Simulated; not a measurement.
# NbSeS: the cost of one run

Computed with an electronic-structure code (DFT PBE+D3(BJ), scalar-relativistic, plane waves, PAW, unless a step's input says otherwise).

5 further runs of the same task are left out: 5 set aside as unsound or not needed.

### 1 Starting point

Symmetry: P3m1, No. 156, trigonal system. The conventional cell has a = 3.377 Å, b = 3.377 Å, c = 32.000 Å, α = 90.00°, β = 90.00°, γ = 120.00°. Around Nb (site symmetry 3m) lie 3 S at 2.46 Å and 3 Se at 2.61 Å. S (site symmetry 3m) is surrounded by 3 Nb at 2.46 Å. Around Se (site symmetry 3m) lie 3 Nb at 2.61 Å.

As a file:

```xyz
3
Lattice="3.3774 0.0000 0.0000 -1.6887 2.9249 0.0000 0.0000 0.0000 32.0000" Properties=species:S:1:pos:R:3 pbc="T T T"
Nb    0.0000    0.0000   16.0757
S     0.0000    1.9499   17.5835
Se    0.0000    1.9499   14.3408
```

This sheet was relaxed beforehand with the same method; its gap on the mesh is none (metal).

### 3 Setting up the map

Atoms count from 1 in the order of the input.

The upper layer of a bilayer is slid over the lower one; relaxed at each slide: the heights of all atoms; the origin of the map has Se6 above S2.

The axes are (1) slide of the upper layer along the first cell vector, from Se6 above S2: 6 values from 0.000 to 0.833, periodic; (2) slide of the upper layer along the second cell vector, from Se6 above S2: 6 values from 0.000 to 0.833, periodic.

Relaxed at each point: the heights of all atoms. Points are written as (first, second).

The two vectors of the plane (Å): (3.377, 0.000, 0.000); (-1.689, 2.925, 0.000).

(The set-up runs are not shown.)

### 4 Point (0/6, 0/6) of the map's two axes

File input.yaml:

```yaml
crystal:
  lattice:
    - [3.377369002, 0.0, 0.0]
    - [-1.688684501, 2.9248873537, 0.0]
    - [0.0, 0.0, 23.9854216908]
  atoms:
    - { symbol: Nb, position: [0.0, 0.0, 0.2599462355] }
    - { symbol: S, position: [0.3333333333, 0.6666666667, 0.3228090356] }
    - { symbol: Se, position: [0.3333333333, 0.6666666667, 0.1876139623] }
    - { symbol: Nb, position: [0.6666666667, 1.3333333333, 0.5400001337] }
    - { symbol: S, position: [0.3333333333, 0.6666666667, 0.6028629339] }
    - { symbol: Se, position: [0.3333333333, 0.6666666667, 0.4676678605] }
basis:
  ecutwfc: 420
kpoints:
  mp_grid: { grid: [12, 12, 1] }
hamiltonian:
  xc: pbe
  dispersion: d3bj
scf:
  occupations: { method: gaussian, width: 0.1 }
output:
  forces: true
  eigenvalues: true
relax:
  adjacent_minimum: "off"
  f_tol: 0.003
  max_steps: 20
  constraints: [{ site: 2 }, { sites: [0, 1, 3, 4, 5], fix: xy }]
efield:
  axis: 3
  dipole_correction: true
  ramp_width: 0.04
```

Command:

```sh
dft run input.yaml --threads 1 --pin off --max-ram 3072MiB --backend cpu --events-out ev --progress --plain --runs-dir out
```

What time and memory should one allow on 1 thread of Arm Neoverse V1, shared host?

About 89 s, with a peak of 0.5 GiB.
